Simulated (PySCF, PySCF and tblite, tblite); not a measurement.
# C₅H₇FO₄: a path driven as rotation about a bond, and NMR exchange

Aim: the barrier and rate of rotation about a bond in C₅H₇FO₄ (`COC(=O)/C(F)=C(\O)OC`), and what it does to NMR lines.

Programs: PySCF 2.14.0 with density-fitted response routines of our own, and tblite 0.8.0. All values are computed, except where a source is named. Atoms count from 0 throughout.

## (1) The starting structure

17 atoms, charge 0, multiplicity 1; geometry from: force field or distance geometry start.

Bonds of the start (Å): C0–H10 1.10, C0–H11 1.09, C0–H12 1.11, C0–O1 1.42, C2–C4 1.47, C2–O3 1.21, C4–C6 1.34, C4–F5 1.36, C6–O7 1.39, C6–O8 1.38, C9–H14 1.09, C9–H15 1.10, C9–H16 1.09, O1–C2 1.38, O7–H13 0.99, O8–C9 1.42.

## (2) GFN2-xTB relaxation, start minimum

What the job is given:

```
{"job": {"xc": "GFN2-xTB", "basis": "xTB", "kind": "relax"}, "charge": 0, "multiplicity": 1}
C     -3.084300    -1.347100    -1.286000
O     -2.076000    -0.342600    -1.285800
C     -1.074600    -0.575500    -0.372300
O     -1.008100    -1.515000     0.385900
C     -0.076800     0.499900    -0.426700
F     -0.305000     1.481800    -1.339100
C      1.011600     0.525600     0.351800
O      1.287400    -0.457300     1.299000
O      1.901700     1.577500     0.219100
C      3.010400     1.512200     1.101400
H     -3.834800    -1.067900    -2.043200
H     -2.677600    -2.322800    -1.549900
H     -3.597500    -1.388200    -0.302200
H      0.570400    -1.134600     1.266300
H      2.690200     1.556900     2.145600
H      3.641900     2.388800     0.920100
H      3.614300     0.620300     0.906000
```

Run with:

```bash
> OMP_NUM_THREADS=1 python ens_run.py task.json out
```

One launch serves the whole session.

The program printed:

```text
step      E/eV     max force
  0    -959.44601    2.609
  1    -959.61372    1.425
  2    -959.66548    0.619
  3    -959.68153    0.522
  4    -959.69316    0.344
  5    -959.70490    0.267
  6    -959.71493    0.243
  7    -959.71928    0.176
  8    -959.72256    0.148
  9    -959.72490    0.120
 10    -959.72675    0.118
 11    -959.72854    0.122
 12    -959.73045    0.103
 13    -959.73202    0.086
 14    -959.73301    0.066
 15    -959.73369    0.070
 16    -959.73440    0.080
 17    -959.73522    0.073
 18    -959.73600    0.078
 19    -959.73672    0.089
 20    -959.73747    0.083
 21    -959.73830    0.112
 22    -959.73910    0.097
 23    -959.73978    0.063
 24    -959.74046    0.068
 25    -959.74131    0.065
 26    -959.74223    0.084
 27    -959.74289    0.068
 28    -959.74323    0.043
 29    -959.74346    0.040
 30    -959.74372    0.046
 31    -959.74401    0.042
 32    -959.74426    0.039
 33    -959.74445    0.036
 34    -959.74462    0.032
 35    -959.74476    0.035
 36    -959.74484    0.023
 37    -959.74487    0.015
 38    -959.74488    0.016
 39    -959.74491    0.020
 40    -959.74494    0.022
 41    -959.74498    0.020
 42    -959.74501    0.013
 43    -959.74504    0.010
 44    -959.74505    0.007
 45    -959.74505    0.004
 46    -959.74506    0.004
 47    -959.74506    0.003
```

Gain 0.299 eV; displacement 0.10 Å root mean square.

## (3) Relaxed scan, rotation

What the job is given:

```
{"job": {"xc": "GFN2-xTB", "basis": "xTB", "coordinate": [["t", [1, 2, 4, 5], 0.25], ["t", [1, 2, 4, 6], 0.25], ["t", [3, 2, 4, 5], 0.25], ["t", [3, 2, 4, 6], 0.25]], "kind": "drive"}, "charge": 0, "multiplicity": 1}
C     -3.064982    -1.387800    -1.231494
O     -2.083956    -0.363534    -1.273990
C     -1.068706    -0.490127    -0.427034
O     -0.958494    -1.432772     0.361398
C     -0.091047     0.562238    -0.491514
F     -0.269504     1.572568    -1.381742
C      1.009204     0.562167     0.325702
O      1.214160    -0.406222     1.204283
O      1.902257     1.537413     0.257586
C      3.011860     1.462197     1.139935
H     -3.806366    -1.123617    -1.980671
H     -2.614175    -2.355871    -1.459990
H     -3.519968    -1.437527    -0.239960
H      0.449917    -1.054962     1.123004
H      2.680353     1.471640     2.180045
H      3.612854     2.342340     0.926281
H      3.589595     0.553899     0.958250
```

The program printed:

```text
point  coordinate     E/eV
  0    104.100     -959.69591
  1    118.400     -959.56517
  2    133.100     -959.36748
  3    148.400     -959.17025
  4    163.900     -959.01657
  5    179.700     -958.93993
  6    195.600     -958.96323
  7    211.200     -959.08146
  8    226.200     -959.23024
  9    240.800     -959.34866
 10    255.400     -959.42016
 11    269.900     -959.44159
```

The highest point is number 5, 17.4 kcal/mol above the first.

## (4) Nudged elastic band, leg 1

Changed since step 3:

```diff
@@ -1,2 +1,2 @@
-{"job": {"xc": "GFN2-xTB", "basis": "xTB", "coordinate": [["t", [1, 2, 4, 5], 0.25], ["t", [1, 2, 4, 6], 0.25], ["t", [3, 2, 4, 5], 0.25], ["t", [3, 2, 4, 6], 0.25]], "kind": "drive"}, "charge": 0, "multiplicity": 1}
+{"job": {"xc": "GFN2-xTB", "basis": "xTB", "kind": "neb"}, "charge": 0, "multiplicity": 1}
 C     -3.064982    -1.387800    -1.231494
```

The program printed:

```text
image   E - E0 / eV
  0       0.0000
  1       0.1215
  2       0.5945
  3       0.8121
  4       0.5879
  5       0.3515
  6       0.2979
```

The highest point is number 3, 18.7 kcal/mol above the first.

## (5) Saddle search, leg 1

What the job is given:

```
{"job": {"xc": "GFN2-xTB", "basis": "xTB", "kind": "saddle"}, "charge": 0, "multiplicity": 1}
C     -2.587850    -1.707329    -1.361231
O     -1.484192    -0.841957    -1.105660
C     -1.557743    -0.026293    -0.051952
O     -2.440681    -0.035481     0.762218
C     -0.378635     0.906353    -0.035049
F     -0.666921     2.142304    -0.533512
C      0.867429     0.633239     0.380204
O      1.220802    -0.554415     0.932867
O      1.839521     1.547157     0.279500
C      3.085451     1.248121     0.884224
H     -3.139709    -1.317675    -2.217588
H     -2.188965    -2.692745    -1.594820
H     -3.241508    -1.749739    -0.488272
H      0.453888    -1.123303     1.055663
H      2.983641     1.163094     1.968665
H      3.730872     2.087505     0.636461
H      3.504601     0.321165     0.488282
```

The program printed:

```text
step      E/eV     max force
  0    -958.93298   0.0383
  1    -958.93629   0.1050
  2    -958.93460   0.0287
  3    -958.93627   0.0660
  4    -958.93561   0.0256
  5    -958.93667   0.0122
  6    -958.93767   0.0170
  7    -958.93796   0.0446
  8    -958.93790   0.0100
  9    -958.93805   0.0128
 10    -958.93812   0.0193
 11    -958.93820   0.0115
 12    -958.93825   0.0316
 13    -958.93824   0.0046
 14    -958.93828   0.0102
 15    -958.93833   0.0124
 16    -958.93838   0.0071
 17    -958.93843   0.0188
 18    -958.93848   0.0241
 19    -958.93854   0.0181
 20    -958.93859   0.0205
 21    -958.93865   0.0198
 22    -958.93869   0.0135
 23    -958.93873   0.0234
 24    -958.93876   0.0088
 25    -958.93879   0.0228
 26    -958.93884   0.0071
 27    -958.93886   0.0182
 28    -958.93888   0.0107
 29    -958.93890   0.0124
 30    -958.93892   0.0119
 31    -958.93894   0.0095
 32    -958.93895   0.0058
 33    -958.93896   0.0095
 34    -958.93897   0.0041
 35    -958.93897   0.0055
 36    -958.93897   0.0032
lowest wavenumbers (cm-1): -96.8 34.4 67.2 85.0 90.9 167.0
```

Point group C1; 1 imaginary mode, 97i cm⁻¹, carried by O3, O1, F5, O7. Steps downhill from it reached both ends.

## (6) Shieldings, start: PBE0/pcSseg-1

What the job is given:

```
{"job": {"kind": "nmr", "xc": "PBE0", "basis": "pcSseg-1", "pop": false}, "charge": 0, "multiplicity": 1}
C     -3.064982    -1.387800    -1.231494
O     -2.083956    -0.363534    -1.273990
C     -1.068706    -0.490127    -0.427034
O     -0.958494    -1.432772     0.361398
C     -0.091047     0.562238    -0.491514
F     -0.269504     1.572568    -1.381742
C      1.009204     0.562167     0.325702
O      1.214160    -0.406222     1.204283
O      1.902257     1.537413     0.257586
C      3.011860     1.462197     1.139935
H     -3.806366    -1.123617    -1.980671
H     -2.614175    -2.355871    -1.459990
H     -3.519968    -1.437527    -0.239960
H      0.449917    -1.054962     1.123004
H      2.680353     1.471640     2.180045
H      3.612854     2.342340     0.926281
H      3.589595     0.553899     0.958250
```

The program printed:

```text
coarse grid: 15200 points
cycle   1  E = -594.4495366004  dE =  1.900e+00  |g| = 1.129e+00  |ddm| = 3.719e+00
cycle   2  E = -594.0300216119  dE =  4.195e-01  |g| = 1.899e+00  |ddm| = 2.162e+00
cycle   3  E = -594.6569553071  dE = -6.269e-01  |g| = 2.557e-01  |ddm| = 1.525e+00
cycle   4  E = -594.6673830409  dE = -1.043e-02  |g| = 1.236e-01  |ddm| = 2.729e-01
cycle   5  E = -594.6699219764  dE = -2.539e-03  |g| = 2.280e-02  |ddm| = 7.930e-02
cycle   6  E = -594.6700205728  dE = -9.860e-05  |g| = 7.674e-03  |ddm| = 2.240e-02
cycle   7  E = -594.6700319582  dE = -1.139e-05  |g| = 1.925e-03  |ddm| = 5.985e-03
cycle   8  E = -594.6700326974  dE = -7.392e-07  |g| = 6.078e-04  |ddm| = 1.772e-03
final grid: 150080 points
cycle   9  E = -594.7738194065  dE = -3.466e-05  |g| = 1.595e-02  |ddm| = 3.081e-02
cycle  10  E = -594.7737627889  dE =  5.662e-05  |g| = 2.410e-02  |ddm| = 2.445e-02
cycle  11  E = -594.7738628287  dE = -1.000e-04  |g| = 2.207e-03  |ddm| = 1.562e-02
cycle  12  E = -594.7738637887  dE = -9.600e-07  |g| = 4.309e-04  |ddm| = 1.656e-03
cycle  13  E = -594.7738638121  dE = -2.339e-08  |g| = 2.368e-04  |ddm| = 4.265e-04
cycle  14  E = -594.7738638228  dE = -1.070e-08  |g| = 3.683e-05  |ddm| = 1.779e-04
cycle  15  E = -594.7738638230  dE = -2.262e-10  |g| = 1.663e-05  |ddm| = 3.976e-05
converged SCF energy = -594.7738638230

GIAO shielding tensors (ppm)
atom      isotropic    diamagn.    paramagn.     s11        s22        s33       span
  0 C      133.199     241.948    -108.748    103.207    117.964    178.427     75.220
  1 O      166.989     397.293    -230.304     10.839    228.954    261.173    250.334
  2 C       10.391     255.715    -245.324    -61.891     13.667     79.397    141.288
  3 O       17.441     407.419    -389.978   -141.802    -98.758    292.884    434.686
  4 C       58.427     248.960    -190.533     28.501     57.479     89.300     60.799
  5 F      399.551     473.370     -73.819    345.805    424.754    428.094     82.289
  6 C       15.171     256.914    -241.743    -50.507      9.074     86.946    137.453
  7 O      188.872     398.311    -209.440    128.505    185.992    252.118    123.613
  8 O      213.094     395.329    -182.235    115.298    240.767    283.216    167.919
  9 C      131.823     242.210    -110.387    102.491    113.046    179.931     77.440
 10 H       27.730      26.519       1.212     23.821     26.156     33.214      9.392
 11 H       27.625      27.830      -0.206     23.754     25.522     33.597      9.843
 12 H       27.630      27.834      -0.204     23.758     25.523     33.609      9.851
 13 H       18.998      32.511     -13.514      5.517     15.662     35.815     30.297
 14 H       27.629      27.821      -0.192     23.755     25.535     33.595      9.840
 15 H       27.643      26.315       1.328     23.681     25.918     33.329      9.648
 16 H       27.627      27.815      -0.189     23.752     25.535     33.593      9.841
```

Run time: 35 s. Hardware: 1 thread of Arm Neoverse V1, shared host; peak memory 0.96 GiB.

This run: HOMO -6.43 eV, LUMO -0.67 eV; dipole 1.48 D.

(Part 1 of 2 ends here.)
